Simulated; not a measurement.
# NaAg3: a trial structure relaxed, part 2 of 2

Where does NaAg3 go from the start given, BiF3 (D0_3) type (Fm-3m, No. 225)?

DFT PBE, scalar-relativistic, plane waves, PAW.

**4. Variant: mp_grid.grid [4, 4, 4]**

Input file input.yaml:

```yaml
crystal:
  lattice:
    - [0.0, 3.3863187004, 3.3863187004]
    - [3.3863187004, 0.0, 3.3863187004]
    - [3.3863187004, 3.3863187004, 0.0]
  atoms:
    - { symbol: Na, position: [0.0, 0.0, 0.0] }
    - { symbol: Ag, position: [0.5, 0.5, 0.5] }
    - { symbol: Ag, position: [0.25, 0.25, 0.25] }
    - { symbol: Ag, position: [0.75, 0.75, 0.75] }
basis:
  ecutwfc: 420
kpoints:
  mp_grid: { grid: [4, 4, 4] }
hamiltonian:
  xc: pbe
scf:
  occupations: { method: gaussian, width: 0.1 }
output:
  forces: true
  eigenvalues: true
  stress: true
```

Command:

```
$ dft run input.yaml --threads 1 --pin off --max-ram 2560MiB --backend cpu --events-out ev --progress --plain --runs-dir out
```

The log of the run, shortened:

```text
Warning: RAYON_NUM_THREADS=1 ignored (pool sized by the plan → 1); use --threads N
[...]
Pseudopotentials: kind: paw
Pseudopotential: Na, paw, valence charge 9, recommended cutoff 420 eV (normal), Na.paw
Pseudopotential: Ag, paw, valence charge 19, recommended cutoff 420 eV (normal), Ag.paw
Functional definition: PBE
[...]
Crystal: 4 atoms, lattice volume = 77.663 Å³
[...]
--- Forces (eV/Å), atoms counted from 1 ---
  atom   1  Na    -0.00000000     0.00000000    -0.00000000
  atom   2  Ag     0.00000000    -0.00000000    -0.00000000
  atom   3  Ag     0.00000000    -0.00000000     0.00000000
  atom   4  Ag     0.00000000    -0.00000000     0.00000000
[...]
--- Stress (GPa, compression-positive) ---
       -0.114716      -0.000000      -0.000000
        0.000000      -0.114716       0.000000
       -0.000000      -0.000000      -0.114716
  P = ⅓ Tr σ = -0.1147 GPa (-1.147 kbar)
--- Band table (eV; the first three rows and the last of 8) ---
[...]
```

Wall time 2.7 s (1 thread of Arm Neoverse N1, shared host); peak memory 0.31 GiB.

```
    run     ending  energy change  pressure (GPa)  gap (eV)  force (eV/Å)  cycles   time
 step 3  converged              0             0.0      0.00          0.00       -  100 s
variant  converged  +4.5 meV/atom            -0.1      0.00          0.00       7  2.7 s
```

Changing the k-point mesh moves the energy by +4.5 meV/atom. The energy is not variational in the mesh, so the sign tells nothing. These settings are too coarse to quote as the system's properties.

**5. Relaxation repeated from the new cell**

Input file input.yaml:

```yaml
crystal:
  lattice:
    - [0.0, 3.3863187004, 3.3863187004]
    - [3.3863187004, 0.0, 3.3863187004]
    - [3.3863187004, 3.3863187004, 0.0]
  atoms:
    - { symbol: Na, position: [0.0, 0.0, 0.0] }
    - { symbol: Ag, position: [0.5, 0.5, 0.5] }
    - { symbol: Ag, position: [0.25, 0.25, 0.25] }
    - { symbol: Ag, position: [0.75, 0.75, 0.75] }
basis:
  ecutwfc: 420
kpoints:
  mp_grid: { grid: [12, 12, 12] }
hamiltonian:
  xc: pbe
scf:
  occupations: { method: gaussian, width: 0.1 }
output:
  forces: true
  stress: true
  eigenvalues: true
relax:
  adjacent_minimum: "off"
  f_tol: 0.01
  max_steps: 80
  cell: { stress_tol: 0.05 }
```

Command:

```
$ dft run input.yaml --threads 1 --pin off --max-ram 2560MiB --backend cpu --events-out ev --progress --plain --runs-dir out
```

The log of the run:

```text
Warning: RAYON_NUM_THREADS=1 ignored (pool sized by the plan → 1); use --threads N
[... 9 set-up lines as earlier in the session ...]
Crystal: 4 atoms, lattice volume = 77.663 Å³
Basis set: ecut = 420 eV, 1471 PW (Γ), exchange–correlation on 72×72×72 points (8 copies of the dense FFT grid, shifted against one another)
Bands: 40, of which v1, the nominal top of the filled ones, is band 33 counted from 1 (32 counted from 0)
[... 1 set-up line as earlier in the session ...]
Space group: Fm-3m (ITA 225), of the structure as read, at distance tolerance 4.3e-5 Å
k-points: 72 of 1728
[... 8 set-up lines as earlier in the session ...]
SCF iter   1: F=—  HF=-24258.005464 eV  |F-HF|=—  |Δ(HF+E_count)|=         —  Δρ=1.39e-3  dr2=2.67e-3  ethr=1.77e-3  ⟨swp⟩=5.9  Hψ=9667  notcnv=0  defer=26
preconditioner: auto → Kerker (q_TF=auto, 2.655 Å⁻¹)  [metal: Δε(μ)=0.004 eV  Ē_g=12.489 eV  σ=0.100 eV  W_gap=0.02  n_scr=26 (ndim 8)  ℏωp=26.6 eV  f_vac=0.000  D(μ)=1.49/eV (n_scr^D=14)]
SCF iter   2: F=—  HF=-24258.006249 eV  |F-HF|=—  |Δ(HF+E_count)|=   7.85e-4  Δρ=7.33e-4  dr2=1.06e-3  ethr=4.05e-6  ⟨swp⟩=2.0  Hψ=4660  notcnv=0  defer=28
SCF iter   3: F=—  HF=-24258.005997 eV  |F-HF|=—  |Δ(HF+E_count)|=   2.52e-4  Δρ=3.61e-4  dr2=3.28e-4  ethr=1.60e-6  ⟨swp⟩=1.9  Hψ=2878  notcnv=0  defer=28
SCF iter   4: F=—  HF=-24258.005860 eV  |F-HF|=—  |Δ(HF+E_count)|=   1.37e-4  Δρ=1.75e-4  dr2=2.76e-5  ethr=4.98e-7  ⟨swp⟩=2.1  Hψ=3853  notcnv=0  defer=28
SCF iter   5: F=—  HF=-24258.005863 eV  |F-HF|=—  |Δ(HF+E_count)|=   3.00e-6  Δρ=7.98e-5  dr2=3.36e-6  ethr=4.18e-8  ⟨swp⟩=2.0  Hψ=5079  notcnv=0  defer=28
SCF iter   6: F=—  HF=-24258.005862 eV  |F-HF|=—  |Δ(HF+E_count)|=   5.98e-7  Δρ=2.49e-5  dr2=5.93e-7  ethr=5.09e-9  ⟨swp⟩=2.0  Hψ=4833  notcnv=0  defer=28
SCF iter   7: F=-24258.005862 eV  HF=-24258.005862 eV  |F-HF|=2.56e-8  |Δ(HF+E_count)|=   9.69e-8  Δρ=9.16e-6  dr2=4.99e-8  ethr=1.52e-10  ⟨swp⟩=7.2  Hψ=14137  notcnv=0
SCF 1 converged in 7 iterations: F = -24258.005862 eV  dr2 = 4.99e-8
relax step   1: F+E_penalty+E_count = -24258.00586198 eV  Δ(F+E_penalty+E_count) = +0.000e0 eV  max|allowed force component| = 1.099e-17 eV/Å  Δτ_max = 0.0000 Å  P = -0.011 GPa  Ω = 77.663 Å³  (7 SCF iters, dr2 threshold 1.00e-7 eV, accepted)
[... 2 set-up lines as earlier in the session ...]
iter 1 solved again at ethr=6.99e-10 eV; its pass at ethr=3.10e-3 eV (dr2=4.61e-7 eV) is discarded
SCF iter   1: F=—  HF=-24258.005848 eV  |F-HF|=—  |Δ(HF+E_count)|=         —  Δρ=9.03e-6  dr2=4.73e-8  ethr=6.99e-10  ⟨swp⟩=4.6  Hψ=19521  notcnv=0
preconditioner: auto → Kerker (q_TF=auto, 2.655 Å⁻¹)  [metal: Δε(μ)=0.003 eV  Ē_g=12.487 eV  σ=0.100 eV  W_gap=0.02  n_scr=26 (ndim 8)  ℏωp=26.6 eV  f_vac=0.000  D(μ)=1.49/eV (n_scr^D=14)]
SCF iter   2: F=—  HF=-24258.005862 eV  |F-HF|=—  |Δ(HF+E_count)|=   1.42e-5  Δρ=3.68e-6  dr2=1.14e-8  ethr=7.16e-11  ⟨swp⟩=2.0  Hψ=4397  notcnv=0
SCF iter   3: F=—  HF=-24258.005862 eV  |F-HF|=—  |Δ(HF+E_count)|=  7.13e-10  Δρ=1.74e-6  dr2=3.20e-9  ethr=1.73e-11  ⟨swp⟩=1.0  Hψ=2880  notcnv=0
SCF iter   4: F=—  HF=-24258.005862 eV  |F-HF|=—  |Δ(HF+E_count)|=    0.00e0  Δρ=4.35e-7  dr2=1.33e-10  ethr=4.85e-12  ⟨swp⟩=2.1  Hψ=4085  notcnv=0
SCF iter   5: F=-24258.005862 eV  HF=-24258.005862 eV  |F-HF|=3.64e-12  |Δ(HF+E_count)|=  1.46e-11  Δρ=1.34e-7  dr2=9.00e-12  ethr=1.00e-12  ⟨swp⟩=4.4  Hψ=9558  notcnv=0
SCF 2 converged in 5 iterations: F = -24258.005862 eV  dr2 = 9.00e-12
relax step   2: F+E_penalty+E_count = -24258.00586200 eV  Δ(F+E_penalty+E_count) = -2.000e-8 eV  max|allowed force component| = 2.024e-17 eV/Å  Δτ_max = 0.0000 Å  P = -0.011 GPa  Ω = 77.663 Å³  stress off target by 1.06e-2 GPa  SCF on the basis re-selected at this cell (its energy is not comparable with the rows above)  (5 SCF iters)
basis re-selected at this cell: Δ(F+E_penalty+E_count) = -2.000e-8 eV, ΔP = +0.000 GPa vs the last step (what re-selecting the basis moved, of the pressure what is left beyond the Pulay correction that the steps carried, after the strain that the cell walked since its last selection, with what the two solves' SCF thresholds leave and, on support functions, any second-order correction that the steps lacked; it is no measure of the basis error at this ecutwfc). This SCF's stress stands 1.06e-2 GPa from its target on what of the cell is left free (relax.cell.stress_tol is 5.00e-2 GPa) and its largest allowed force component is 2.02e-17 eV/Å (relax.f_tol is 1.00e-2 eV/Å): within both
SCF converged after 5 iterations
Free energy (F): -24258.005862 eV
Harris-Foulkes:  -24258.005862 eV  (|F-HF|=3.64e-12)
Internal energy: -24257.998414 eV  (E = F + TS)
E sigma→0 (E₀):  -24258.002138 eV
Entropy (-TS):   -0.007448 eV (-1.862 meV/atom)
Fermi energy:    12.264285 eV
--- Per-component energies (eV) ---
  E_band       = -1123.351985
  E_kinetic    = 1703.213575
  E_local      = -8915.377902  (includes V_loc(G=0)·N_el)
  E_nonlocal   = 355.828826
  E_hartree    = 3881.494434
  E_xc         = -592.762914
  E_vxc        = -753.490800  (∫ρ·V_xc dr)
  E_paw        = -11970.228813  (= ΣΔE_a)
  E_vpaw       = -1276.515709  (= ΣTr[D̂ρ^β])
  E_aug_tail   = 0.000895  (compensation charges beyond the density's cutoff)
  E_ewald      = -8720.166515
  E_smearing   = -0.007448  (= −TS)
  E_closure    = 0.000000  (closes the sum)
  Σ components = -24258.005862   (vs F -24258.005862, Δ=0.00e0)
--- Forces (eV/Å), atoms counted from 1 ---
  atom   1  Na    -0.00000000     0.00000000     0.00000000
  atom   2  Ag     0.00000000    -0.00000000    -0.00000000
  atom   3  Ag     0.00000000    -0.00000000    -0.00000000
  atom   4  Ag     0.00000000    -0.00000000     0.00000000
  max |Σ_I F_I| component: 1.62e-17 eV/Å
--- Stress (GPa, compression-positive) ---
       -0.010565      -0.000000      -0.000000
       -0.000000      -0.010565      -0.000000
        0.000000       0.000000      -0.010565
  P = ⅓ Tr σ = -0.0106 GPa (-0.106 kbar)
--- Band table (eV; the first three rows and the last of 72) ---
  k-point 0: bands = ["-79.6208", "-79.5931", "-79.5929", "-43.1120", "-43.1120", "-43.1120", "-43.0815", "-43.0815", "-43.0815", "-43.0526", "-43.0526", "-43.0526", "-39.5214", "-11.4590", "-11.4590", "-11.4590", "5.8469", "6.9001", "6.9001", "7.4560", "7.4560", "7.4560", "7.4907", "7.4907", "7.4907", "8.6817", "8.6817", "8.7298", "8.7298", "8.7298", "8.7497", "8.7497", "16.7738", "16.7738", "16.7738", "17.1340", "18.2904", "18.2904", "18.2904", "18.9203"]
  k-point 1: bands = ["-79.6207", "-79.5932", "-79.5930", "-43.1124", "-43.1124", "-43.1122", "-43.0811", "-43.0811", "-43.0804", "-43.0535", "-43.0525", "-43.0525", "-39.5214", "-11.4592", "-11.4590", "-11.4590", "5.9214", "6.9219", "6.9219", "7.3437", "7.4077", "7.4077", "7.5466", "7.5466", "7.6252", "8.6493", "8.6493", "8.6781", "8.6781", "8.6818", "8.8061", "8.8061", "15.6558", "16.6287", "16.6287", "17.4370", "18.4171", "18.4180", "18.4180", "19.4487"]
  k-point 2: bands = ["-79.6205", "-79.5932", "-79.5931", "-43.1136", "-43.1136", "-43.1124", "-43.0800", "-43.0800", "-43.0777", "-43.0560", "-43.0524", "-43.0524", "-39.5214", "-11.4598", "-11.4591", "-11.4591", "6.1375", "6.9858", "6.9858", "7.2493", "7.3525", "7.3525", "7.6235", "7.6235", "7.7932", "8.5357", "8.5357", "8.5468", "8.6645", "8.6645", "8.8526", "8.8526", "14.2353", "16.3447", "16.3447", "17.2768", "18.4334", "18.4334", "18.7349", "19.5905"]
  k-point 71: bands = ["-79.6192", "-79.5938", "-79.5938", "-43.1245", "-43.1117", "-43.1117", "-43.0829", "-43.0705", "-43.0705", "-43.0579", "-43.0579", "-43.0513", "-39.5212", "-11.4608", "-11.4608", "-11.4596", "7.0014", "7.0014", "7.1776", "7.2309", "7.2958", "7.8034", "7.8034", "8.0658", "8.0831", "8.0831", "8.2277", "8.4477", "8.7646", "8.7646", "9.1024", "10.7535", "11.0888", "11.0888", "11.9403", "18.2013", "18.2013", "19.4189", "19.8255", "23.1002"]
--- Relaxed structure (1 steps of the walk, 1 accepted, 1 SCFs on fresh bases) ---
  F+E_penalty+E_count = -24258.00586200 eV   max|allowed force component| = 2.024e-17 eV/Å   (the final SCF, on the basis selected at the relaxed cell)
  cell:  # Å, volume = 77.6629 Å³
    - [0.0, 3.3863187004, 3.3863187004]
    - [3.3863187004, 0.0, 3.3863187004]
    - [3.3863187004, 3.3863187004, 0.0]
  atoms:
    - { symbol: Na, position: [0.0, 0.0, 0.0] }
    - { symbol: Ag, position: [0.5, 0.5, 0.5] }
    - { symbol: Ag, position: [0.25, 0.25, 0.25] }
    - { symbol: Ag, position: [0.75, 0.75, 0.75] }
```

Wall time 44 s (1 thread of Arm Neoverse N1, shared host); peak memory 0.45 GiB.

The steps of the relaxation:

```
step  E - E(step 1) (eV/cell)  largest force component (eV/Å)  pressure (GPa)  volume (Å³)
   1                   0.0000                          0.0000           -0.01        77.66
   2                   0.0000                          0.0000           -0.01        77.66
```

Step 1 is the start. Step 2 repeats the geometry before it on a plane-wave basis chosen anew for that cell, so its energy need not be comparable with the rows above.

Lengths and angles in the start's conventional setting:

|  | before | after | change |
| --- | --- | --- | --- |
| a (Å) | 6.773 | 6.773 | 0.0 % |
| b (Å) | 6.773 | 6.773 | 0.0 % |
| c (Å) | 6.773 | 6.773 | 0.0 % |
| volume (Å³/atom) | 19.42 | 19.42 | 0.0 % |
| shortest distance (Å) | 2.933 | 2.933 | 0.0 % |
| space group (0.01 Å) | Fm-3m | Fm-3m | same |

Forces and stress were held to the start's 48 operations: a distortion of lower symmetry was not tested.

**6. Variant: ecutwfc 500 eV, scf.algorithm density_mixing, dr2_threshold 1.0e-05**

input.yaml, as its differences from that of step 5:

```diff
@@ -11,3 +11,3 @@
 basis:
-  ecutwfc: 420
+  ecutwfc: "500 eV"
 kpoints:
@@ -18,10 +18,7 @@
   occupations: { method: gaussian, width: 0.1 }
+  algorithm: density_mixing
+  convergence: { dr2_threshold: 1.0e-05 }
 output:
   forces: true
+  eigenvalues: true
   stress: true
-  eigenvalues: true
-relax:
-  adjacent_minimum: "off"
-  f_tol: 0.01
-  max_steps: 80
-  cell: { stress_tol: 0.05 }
```

Command:

```
$ dft run input.yaml --threads 1 --pin off --max-ram 2560MiB --backend cpu --events-out ev --progress --plain --runs-dir out
```

The log of the run, shortened:

```text
Warning: scf.convergence.dr2_threshold = 1e-5 eV is looser than this run's default, which is 1e-7 eV or tighter. The error in the forces grows as the threshold's square root, so leave the key out unless less accurate forces are enough
Warning: output.stress: scf.convergence.dr2_threshold = 1e-5 eV is looser than the 4e-10 eV advised for a printed stress (1e-10 eV for each atom of the cell: 4). What an SCF threshold leaves in a stress goes as its square root, and in the free energy as the threshold itself, and one [...]
Warning: RAYON_NUM_THREADS=1 ignored (pool sized by the plan → 1); use --threads N
[...]
[... 1 set-up line as earlier in the session ...]
[...]
SCF converged after 6 iterations
Free energy (F): -24258.011644 eV
[...]
E sigma→0 (E₀):  -24258.007920 eV
Entropy (-TS):   -0.007448 eV (-1.862 meV/atom)
Fermi energy:    12.263937 eV
[...]
--- Forces (eV/Å), atoms counted from 1 ---
  atom   1  Na    -0.00000000    -0.00000000    -0.00000000
  atom   2  Ag     0.00000000    -0.00000000     0.00000000
  atom   3  Ag    -0.00000000     0.00000000    -0.00000000
  atom   4  Ag    -0.00000000     0.00000000    -0.00000000
[...]
--- Stress (GPa, compression-positive) ---
       -0.006874      -0.000000       0.000000
       -0.000000      -0.006874       0.000000
        0.000000       0.000000      -0.006874
  P = ⅓ Tr σ = -0.0069 GPa (-0.069 kbar)
--- Band table (eV; the first three rows and the last of 72) ---
[...]
```

Run time: 24 s. Hardware: 1 thread of Arm Neoverse N1, shared host; peak memory 0.46 GiB.

```
    run     ending  energy change  pressure (GPa)  gap (eV)  force (eV/Å)  cycles  time
 step 5  converged              0             0.0      0.00          0.00       -  44 s
variant  converged  -1.4 meV/atom             0.0      0.00          0.00       6  24 s
```

Changing the cutoff, solver and convergence setting moves the energy by -1.4 meV/atom. More plane waves (500 against 420 eV) lower the energy, so the reference carries about that much basis error.

**7. Results**

The summary covers parts 1 to 2. Changes of volume or cell count from the first structure of part 1.

Formation energies count from the elements, computed with the same settings in runs not shown here.

```
                          quantity                                                                      value
               cell (conventional)  a = 6.773 Å, b = 6.773 Å, c = 6.773 Å, α = 90.00°, β = 90.00°, γ = 90.00°
                       space group                                                            Fm-3m (No. 225)
                            volume                                                              19.42 Å³/atom
                   gap on the mesh                                                               none (metal)
formation energy from the elements                                                             +0.017 eV/atom
```

In words: The space group stayed Fm-3m, and from the first guess the volume went from 20.68 to 19.42 Å³/atom. The formation energy of +0.02 eV/atom is positive, so the elements lie lower than this structure; another structure of the compound can lie lower.
